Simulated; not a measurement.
# Si23BHO48 defect cell: relaxing the atoms and phonons

Aim: for Si23BHO48 defect cell, 2 runs in a chain (relaxing the atoms and phonons).

Method: DFT r2SCAN, scalar-relativistic, plane waves, PAW.

## Step 1: Starting point

The structure is triclinic, space group P1 (No. 1). The conventional cell has a = 9.832 Å, b = 9.832 Å, c = 10.818 Å, α = 90.00°, β = 90.00°, γ = 120.00°. H (site symmetry 1) is surrounded by 1 O at 0.97 Å. O (site symmetry 1) has 1 H at 0.97 Å as nearest neighbours. Around Si (site symmetry 1) lie 4 O at 1.61 Å. B (site symmetry 1) is surrounded by 4 O at 1.61 Å. O (site symmetry 1) has 2 Si at 1.61 Å as nearest neighbours. Only part of the 73 independent sites is listed.

Structure file:

```cif
data_structure
_symmetry_space_group_name_H-M 'P 1'
_symmetry_Int_Tables_number 1
_cell_length_a 9.8316
_cell_length_b 9.8316
_cell_length_c 10.8182
_cell_angle_alpha 90.000
_cell_angle_beta 90.000
_cell_angle_gamma 120.000
_cell_volume 905.60
loop_
_atom_site_label
_atom_site_type_symbol
_atom_site_fract_x
_atom_site_fract_y
_atom_site_fract_z
_atom_site_occupancy
H1 H 0.13708 0.01309 0.31983 1
O1 O 0.13400 0.92690 0.27383 1
Si1 Si 0.00000 0.76515 0.33333 1
B1 B 0.26515 0.00000 0.16667 1
O2 O 0.86600 0.79290 0.39283 1
O3 O 0.07310 0.20710 0.44050 1
O4 O 0.36600 0.29290 0.39283 1
O5 O 0.20710 0.07310 0.55950 1
O6 O 0.42690 0.13400 0.22617 1
Si2 Si 0.23485 0.23485 0.50000 1
O7 O 0.20710 0.07310 0.05950 1
O8 O 0.92690 0.13400 0.22617 1
O9 O 0.07310 0.70710 0.44050 1
Si3 Si 0.50000 0.26515 0.33333 1
Si4 Si 0.00000 0.26515 0.33333 1
O10 O 0.92690 0.63400 0.22617 1
O11 O 0.29290 0.86600 0.10717 1
O12 O 0.79290 0.86600 0.10717 1
O13 O 0.29290 0.36600 0.10717 1
Si5 Si 0.23485 0.73485 0.50000 1
O14 O 0.36600 0.79290 0.39283 1
O15 O 0.57310 0.20710 0.44050 1
Si6 Si 0.23485 0.23485 0.00000 1
Si7 Si 0.76515 0.00000 0.16667 1
Si8 Si 0.26515 0.00000 0.66667 1
Si9 Si 0.73485 0.73485 0.50000 1
O16 O 0.29290 0.86600 0.60717 1
O17 O 0.13400 0.42690 0.27383 1
O18 O 0.79290 0.86600 0.60717 1
O19 O 0.29290 0.36600 0.60717 1
O20 O 0.63400 0.42690 0.27383 1
Si10 Si 0.26515 0.50000 0.16667 1
O21 O 0.63400 0.92690 0.27383 1
O22 O 0.07310 0.20710 0.94050 1
O23 O 0.86600 0.29290 0.39283 1
Si11 Si 0.23485 0.73485 0.00000 1
Si12 Si 0.76515 0.50000 0.16667 1
Si13 Si 0.73485 0.73485 0.00000 1
O24 O 0.07310 0.70710 0.94050 1
O25 O 0.13400 0.92690 0.77383 1
O26 O 0.57310 0.70710 0.44050 1
O27 O 0.70710 0.57310 0.55950 1
O28 O 0.42690 0.13400 0.72617 1
O29 O 0.70710 0.57310 0.05950 1
Si14 Si 0.76515 0.00000 0.66667 1
O30 O 0.86600 0.79290 0.89283 1
Si15 Si 0.50000 0.76515 0.33333 1
O31 O 0.70710 0.07310 0.55950 1
O32 O 0.92690 0.13400 0.72617 1
O33 O 0.36600 0.29290 0.89283 1
O34 O 0.70710 0.07310 0.05950 1
O35 O 0.20710 0.57310 0.55950 1
O36 O 0.42690 0.63400 0.22617 1
O37 O 0.92690 0.63400 0.72617 1
O38 O 0.20710 0.57310 0.05950 1
Si16 Si 0.73485 0.23485 0.50000 1
O39 O 0.57310 0.20710 0.94050 1
Si17 Si 0.00000 0.76515 0.83333 1
Si18 Si 0.26515 0.50000 0.66667 1
Si19 Si 0.76515 0.50000 0.66667 1
O40 O 0.79290 0.36600 0.10717 1
O41 O 0.36600 0.79290 0.89283 1
Si20 Si 0.50000 0.26515 0.83333 1
Si21 Si 0.73485 0.23485 0.00000 1
Si22 Si 0.00000 0.26515 0.83333 1
O42 O 0.57310 0.70710 0.94050 1
O43 O 0.79290 0.36600 0.60717 1
O44 O 0.13400 0.42690 0.77383 1
O45 O 0.86600 0.29290 0.89283 1
O46 O 0.63400 0.42690 0.77383 1
O47 O 0.63400 0.92690 0.77383 1
O48 O 0.42690 0.63400 0.72617 1
Si23 Si 0.50000 0.76515 0.83333 1
```

## Step 2: Relaxing the atoms: Si23BHO48 defect cell, no spin

The input, input.yaml:

```yaml
crystal:
  lattice:
    - [9.8316, 0.0, 0.0]
    - [-4.9158, 8.51441536, 0.0]
    - [0.0, 0.0, 10.8182]
  atoms:
    - { symbol: H, position: [0.1370764, 0.01308766, 0.31982853] }
    - { symbol: O, position: [0.134, 0.9269, 0.27383333] }
    - { symbol: Si, position: [0.0, 0.76515, 0.33333333] }
    - { symbol: B, position: [0.26515, 0.0, 0.16666667] }
    - { symbol: O, position: [0.866, 0.7929, 0.39283333] }
    - { symbol: O, position: [0.0731, 0.2071, 0.4405] }
    - { symbol: O, position: [0.366, 0.2929, 0.39283333] }
    - { symbol: O, position: [0.2071, 0.0731, 0.5595] }
    - { symbol: O, position: [0.4269, 0.134, 0.22616667] }
    - { symbol: Si, position: [0.23485, 0.23485, 0.5] }
    - { symbol: O, position: [0.2071, 0.0731, 0.0595] }
    - { symbol: O, position: [0.9269, 0.134, 0.22616667] }
    - { symbol: O, position: [0.0731, 0.7071, 0.4405] }
    - { symbol: Si, position: [0.5, 0.26515, 0.33333333] }
    - { symbol: Si, position: [0.0, 0.26515, 0.33333333] }
    - { symbol: O, position: [0.9269, 0.634, 0.22616667] }
    - { symbol: O, position: [0.2929, 0.866, 0.10716667] }
    - { symbol: O, position: [0.7929, 0.866, 0.10716667] }
    - { symbol: O, position: [0.2929, 0.366, 0.10716667] }
    - { symbol: Si, position: [0.23485, 0.73485, 0.5] }
    - { symbol: O, position: [0.366, 0.7929, 0.39283333] }
    - { symbol: O, position: [0.5731, 0.2071, 0.4405] }
    - { symbol: Si, position: [0.23485, 0.23485, 0.0] }
    - { symbol: Si, position: [0.76515, 0.0, 0.16666667] }
    - { symbol: Si, position: [0.26515, 0.0, 0.66666667] }
    - { symbol: Si, position: [0.73485, 0.73485, 0.5] }
    - { symbol: O, position: [0.2929, 0.866, 0.60716667] }
    - { symbol: O, position: [0.134, 0.4269, 0.27383333] }
    - { symbol: O, position: [0.7929, 0.866, 0.60716667] }
    - { symbol: O, position: [0.2929, 0.366, 0.60716667] }
    - { symbol: O, position: [0.634, 0.4269, 0.27383333] }
    - { symbol: Si, position: [0.26515, 0.5, 0.16666667] }
    - { symbol: O, position: [0.634, 0.9269, 0.27383333] }
    - { symbol: O, position: [0.0731, 0.2071, 0.9405] }
    - { symbol: O, position: [0.866, 0.2929, 0.39283333] }
    - { symbol: Si, position: [0.23485, 0.73485, 0.0] }
    - { symbol: Si, position: [0.76515, 0.5, 0.16666667] }
    - { symbol: Si, position: [0.73485, 0.73485, 0.0] }
    - { symbol: O, position: [0.0731, 0.7071, 0.9405] }
    - { symbol: O, position: [0.134, 0.9269, 0.77383333] }
    - { symbol: O, position: [0.5731, 0.7071, 0.4405] }
    - { symbol: O, position: [0.7071, 0.5731, 0.5595] }
    - { symbol: O, position: [0.4269, 0.134, 0.72616667] }
    - { symbol: O, position: [0.7071, 0.5731, 0.0595] }
    - { symbol: Si, position: [0.76515, 0.0, 0.66666667] }
    - { symbol: O, position: [0.866, 0.7929, 0.89283333] }
    - { symbol: Si, position: [0.5, 0.76515, 0.33333333] }
    - { symbol: O, position: [0.7071, 0.0731, 0.5595] }
    - { symbol: O, position: [0.9269, 0.134, 0.72616667] }
    - { symbol: O, position: [0.366, 0.2929, 0.89283333] }
    - { symbol: O, position: [0.7071, 0.0731, 0.0595] }
    - { symbol: O, position: [0.2071, 0.5731, 0.5595] }
    - { symbol: O, position: [0.4269, 0.634, 0.22616667] }
    - { symbol: O, position: [0.9269, 0.634, 0.72616667] }
    - { symbol: O, position: [0.2071, 0.5731, 0.0595] }
    - { symbol: Si, position: [0.73485, 0.23485, 0.5] }
    - { symbol: O, position: [0.5731, 0.2071, 0.9405] }
    - { symbol: Si, position: [0.0, 0.76515, 0.83333333] }
    - { symbol: Si, position: [0.26515, 0.5, 0.66666667] }
    - { symbol: Si, position: [0.76515, 0.5, 0.66666667] }
    - { symbol: O, position: [0.7929, 0.366, 0.10716667] }
    - { symbol: O, position: [0.366, 0.7929, 0.89283333] }
    - { symbol: Si, position: [0.5, 0.26515, 0.83333333] }
    - { symbol: Si, position: [0.73485, 0.23485, 0.0] }
    - { symbol: Si, position: [0.0, 0.26515, 0.83333333] }
    - { symbol: O, position: [0.5731, 0.7071, 0.9405] }
    - { symbol: O, position: [0.7929, 0.366, 0.60716667] }
    - { symbol: O, position: [0.134, 0.4269, 0.77383333] }
    - { symbol: O, position: [0.866, 0.2929, 0.89283333] }
    - { symbol: O, position: [0.634, 0.4269, 0.77383333] }
    - { symbol: O, position: [0.634, 0.9269, 0.77383333] }
    - { symbol: O, position: [0.4269, 0.634, 0.72616667] }
    - { symbol: Si, position: [0.5, 0.76515, 0.83333333] }
scf:
  occupations: { method: fixed }
output:
  forces: true
  stress: false
  eigenvalues: true
kpoints:
  mp_grid: { grid: [1, 1, 1] }
hamiltonian:
  xc: r2scan
relax:
  f_tol: 0.01
  max_steps: 100
```

Launch:

```bash
$ dft run input.yaml --threads 8 --pin off --max-ram 16384MiB --backend cpu --events-out ev --progress --plain --runs-dir out
```

Standard output:

```text
Warning: RAYON_NUM_THREADS=8 ignored (pool sized by the plan → 8); use --threads N
Engine: dft, x86_64-unknown-linux-gnu
Pseudopotentials: kind: paw
Pseudopotential: H, paw, valence charge 1, recommended cutoff 500 eV (meta_gga), H.paw
Pseudopotential: O, paw, valence charge 6, recommended cutoff 500 eV (meta_gga), O.paw
Pseudopotential: Si, paw, valence charge 4, recommended cutoff 500 eV (meta_gga), Si.paw
Pseudopotential: B, paw, valence charge 3, recommended cutoff 500 eV (meta_gga), B.paw
Functional definition: r2SCAN
  parameter k0 = 0.174
  parameter k1 = 0.065
  parameter a1 = 4.9479
  exchange = r2scan_x(k0 = k0, k1 = k1, a1 = a1)
  correlation = r2scan_c
Crystal: 73 atoms, lattice volume = 905.595 Å³
Basis set: ecut = 500 eV, 22965 PW (Γ), exchange–correlation on 288×288×320 points (64 copies of the dense FFT grid, shifted against one another)
Bands: 265, of which v1, the nominal top of the filled ones, is band 192 counted from 1 (191 counted from 0)
Symmetry: 1 space group operations
Space group: P1 (ITA 1), of the structure as read, at distance tolerance 9.7e-5 Å
k-points: 1
Non-local potential: H, projectors of the file, l = 0: 2, l = 1: 1
Non-local potential: O, projectors of the file, l = 0: 2, l = 1: 2, l = 2: 1
Non-local potential: Si, projectors of the file, l = 0: 2, l = 1: 2, l = 2: 2
Non-local potential: B, projectors of the file, l = 0: 2, l = 1: 2, l = 2: 1
PAW form: soft (Blöchl's): semilocal exchange-correlation on the pseudo side does not see the compensation charge
PAW frozen core: O, regenerated for the run's functional (the file was generated under x = pbe(κ = 0.804, μ = 0.2195149727645171), c = pbe(β = 0.06672455060314922))
PAW frozen core: Si, regenerated for the run's functional (the file was generated under x = pbe(κ = 0.804, μ = 0.2195149727645171), c = pbe(β = 0.06672455060314922))
PAW frozen core: B, regenerated for the run's functional (the file was generated under x = pbe(κ = 0.804, μ = 0.2195149727645171), c = pbe(β = 0.06672455060314922))
PAW one-centre angular grid: H, 302 points (default); XC on 160 Gauss nodes
PAW one-centre angular grid: O, 302 points (default); XC on 160 Gauss nodes
PAW one-centre angular grid: Si, 302 points (default); XC on 160 Gauss nodes
PAW one-centre angular grid: B, 302 points (default); XC on 160 Gauss nodes
Initial density: superposition of atomic densities (neutral atoms: chi_scale 0, normalization atom), corrected by the library's trained network
Initial wavefunctions: pseudopotential atomic-orbital guess
Functional: x = r2scan, c = r2scan; τ floored in thin density (d = 2e-4 eV/Å³)
SCF iter   1: F=—  HF=-42249.630715 eV  |F-HF|=—  |Δ(HF+E_count)|=         —  Δρ=7.20e-3  dr2=4.90e-1  dr2_τ=6.37e0  ethr=1.77e-3  ⟨swp⟩=5.0  Hψ=1068  notcnv=0  defer=71
preconditioner: auto → Resta (q_TF=auto, 2.365 Å⁻¹)  ε∞=2.8  [insulator: Δε(μ)=5.768 eV  Ē_g=18.222 eV  n_scr=212 (ndim 8)  ℏωp=24.2 eV  f_vac=0.112  ε∞_Penn≈2.8]
SCF iter   2: F=—  HF=-42251.625140 eV  |F-HF|=—  |Δ(HF+E_count)|=    1.99e0  Δρ=4.77e-3  dr2=1.50e-1  dr2_τ=9.96e-3  ethr=1.27e-4  ⟨swp⟩=3.0  Hψ=501  notcnv=0  defer=71
SCF iter   3: F=—  HF=-42251.599778 eV  |F-HF|=—  |Δ(HF+E_count)|=   2.54e-2  Δρ=7.18e-4  dr2=3.68e-3  dr2_τ=1.49e-3  ethr=3.91e-5  ⟨swp⟩=2.0  Hψ=346  notcnv=0  defer=71
SCF iter   4: F=—  HF=-42251.600051 eV  |F-HF|=—  |Δ(HF+E_count)|=   2.73e-4  Δρ=3.34e-4  dr2=6.28e-4  dr2_τ=9.94e-5  ethr=9.57e-7  ⟨swp⟩=2.0  Hψ=394  notcnv=0  defer=71
SCF iter   5: F=—  HF=-42251.601060 eV  |F-HF|=—  |Δ(HF+E_count)|=   1.01e-3  Δρ=9.07e-5  dr2=5.48e-5  dr2_τ=7.79e-6  ethr=1.64e-7  ⟨swp⟩=2.0  Hψ=457  notcnv=0  defer=71
SCF iter   6: F=—  HF=-42251.601086 eV  |F-HF|=—  |Δ(HF+E_count)|=   2.56e-5  Δρ=3.09e-5  dr2=9.28e-6  dr2_τ=5.96e-7  ethr=1.43e-8  ⟨swp⟩=2.0  Hψ=392  notcnv=0  defer=71
SCF iter   7: F=-42251.601088 eV  HF=-42251.601088 eV  |F-HF|=7.42e-9  |Δ(HF+E_count)|=   2.82e-6  Δρ=1.02e-5  dr2=8.79e-7  dr2_τ=9.89e-8  ethr=6.51e-10  ⟨swp⟩=17.0  Hψ=1854  notcnv=0
[... 136 lines left out ...]
    - { symbol: O, position: [0.5663199347933345, 0.19810248857776136, 0.4359117516850585] }
    - { symbol: Si, position: [0.24578146963296765, 0.23765684207898952, 0.0012208604330163984] }
    - { symbol: Si, position: [0.7663616995300895, -0.006889289134552303, 0.17200346685814405] }
    - { symbol: Si, position: [0.2673189236207574, 0.0034742758490715754, 0.6693525364588765] }
    - { symbol: Si, position: [0.7204495345987001, 0.7263240729274211, 0.5071244743117773] }
    - { symbol: O, position: [0.2926952302538937, 0.8683040201924505, 0.6086274628162599] }
    - { symbol: O, position: [0.12918883143523147, 0.4234732612276279, 0.27195964032534325] }
    - { symbol: O, position: [0.7896777055134373, 0.863481273871608, 0.6100130061906163] }
    - { symbol: O, position: [0.30457410290742143, 0.37749709298478323, 0.6008769012061612] }
    - { symbol: O, position: [0.6314748968019903, 0.419962026927747, 0.27080335738266886] }
    - { symbol: Si, position: [0.2648455754010336, 0.5043720083788108, 0.1680581993055374] }
    - { symbol: O, position: [0.636884988436434, 0.9227207425368886, 0.2808429719679454] }
    - { symbol: O, position: [0.08025369074099523, 0.19737246993940968, 0.9388549164923156] }
    - { symbol: O, position: [0.8586911632543994, 0.28370253899864784, 0.38696608141188216] }
    - { symbol: Si, position: [0.23866835247227955, 0.7498874530889168, 0.004500056688398855] }
    - { symbol: Si, position: [0.7657282454936079, 0.49782515749448364, 0.1659492559940091] }
    - { symbol: Si, position: [0.732367601980205, 0.7305165740367984, -0.0004660436637298265] }
    - { symbol: O, position: [0.07373815117797883, 0.7131816253364687, 0.9437178667045218] }
    - { symbol: O, position: [0.13482811638676884, 0.9315078343870271, 0.7761599919057564] }
    - { symbol: O, position: [0.5570548277731971, 0.701303540452753, 0.4526663089258806] }
    - { symbol: O, position: [0.6950840486940211, 0.5667964430223825, 0.5690872904155627] }
    - { symbol: O, position: [0.43165808561075947, 0.134440080325195, 0.7287867585840332] }
    - { symbol: O, position: [0.705143012164313, 0.5675720064093771, 0.05706404372394594] }
    - { symbol: Si, position: [0.7651367976730565, 0.00029634162059375573, 0.6686434763526947] }
    - { symbol: O, position: [0.8614939439738154, 0.7903502866938713, 0.8900427868455176] }
    - { symbol: Si, position: [0.4954760837121509, 0.7632123174837383, 0.33907739479234766] }
    - { symbol: O, position: [0.7044613869551631, 0.07196678530591408, 0.5616468484768027] }
    - { symbol: O, position: [0.9308569624284827, 0.1323174420182523, 0.7248013013105179] }
    - { symbol: O, position: [0.3789737250225731, 0.30076679319674177, 0.8949618508019308] }
    - { symbol: O, position: [0.7115301073252235, 0.07140416215749508, 0.06692484609742602] }
    - { symbol: O, position: [0.20159606763377996, 0.5743769539693891, 0.561783694066236] }
    - { symbol: O, position: [0.42719636881586354, 0.6312374986902338, 0.23217644120296968] }
    - { symbol: O, position: [0.9334733192259962, 0.6368042840702564, 0.7239446276925382] }
    - { symbol: O, position: [0.21085535838746267, 0.5896922659180965, 0.06835536447258786] }
    - { symbol: Si, position: [0.729840253319447, 0.23055587860960067, 0.4965156120664268] }
    - { symbol: O, position: [0.5764928169719963, 0.19963695899907352, 0.9441617626276021] }
    - { symbol: Si, position: [0.0006198411262985926, 0.7673034387838376, 0.8334049671442771] }
    - { symbol: Si, position: [0.2681141703972323, 0.5038160082860188, 0.6656023921321843] }
    - { symbol: Si, position: [0.7693588049484391, 0.4994376375025085, 0.6680459449765069] }
    - { symbol: O, position: [0.8006595261551104, 0.36757212055698346, 0.10718285269720035] }
    - { symbol: O, position: [0.36718082878414965, 0.7999399654062378, 0.8948447506669919] }
    - { symbol: Si, position: [0.5080851146449987, 0.2639777347530296, 0.8371788200269906] }
    - { symbol: Si, position: [0.7409128916532177, 0.2320758645298586, 0.0032191936099878705] }
    - { symbol: Si, position: [0.0066811057579151956, 0.2600402752095706, 0.8344147209487167] }
    - { symbol: O, position: [0.5698894398549732, 0.7066017221614102, 0.9432451419856513] }
    - { symbol: O, position: [0.7946259863422606, 0.36801886867497474, 0.5997936562234386] }
    - { symbol: O, position: [0.14015410820480567, 0.42309603182018346, 0.7751692229657159] }
    - { symbol: O, position: [0.8731778598751453, 0.28739473447309455, 0.8967919312154509] }
    - { symbol: O, position: [0.6483105698556626, 0.4244726290124806, 0.7816557801898522] }
    - { symbol: O, position: [0.6371467227468272, 0.9320303520783655, 0.7789297879607375] }
    - { symbol: O, position: [0.42814999482217353, 0.6408472821555113, 0.7262333536769859] }
    - { symbol: Si, position: [0.49985891033120744, 0.7692626184739159, 0.8360087243756379] }
```

It took 2.3 min on 8 threads of Intel Xeon Platinum 8488C (Sapphire Rapids), shared host; peak memory 2.5 GiB.

The steps of the relaxation:

```csv
step,E - E(step 1) (eV/cell),largest force component (eV/Å)
1,0.0000,4.0938
2,-1.4412,2.2345
3,-1.9446,1.4299
4,-2.0690,0.5920
5,-2.0729,2.1403
6,-2.2421,0.8146
7,-2.3226,0.8140
8,-2.2322,1.7724
9,-2.3586,0.4243
10,-2.3829,0.2453
11,-2.4005,0.0979
12,-2.4009,0.1021
13,-2.4028,0.0382
14,-2.4029,0.0115
15,-2.4029,0.0037
```

Step 1 is the start. Step 8 was tried and not accepted.

(Continued in part 2 of 2.)
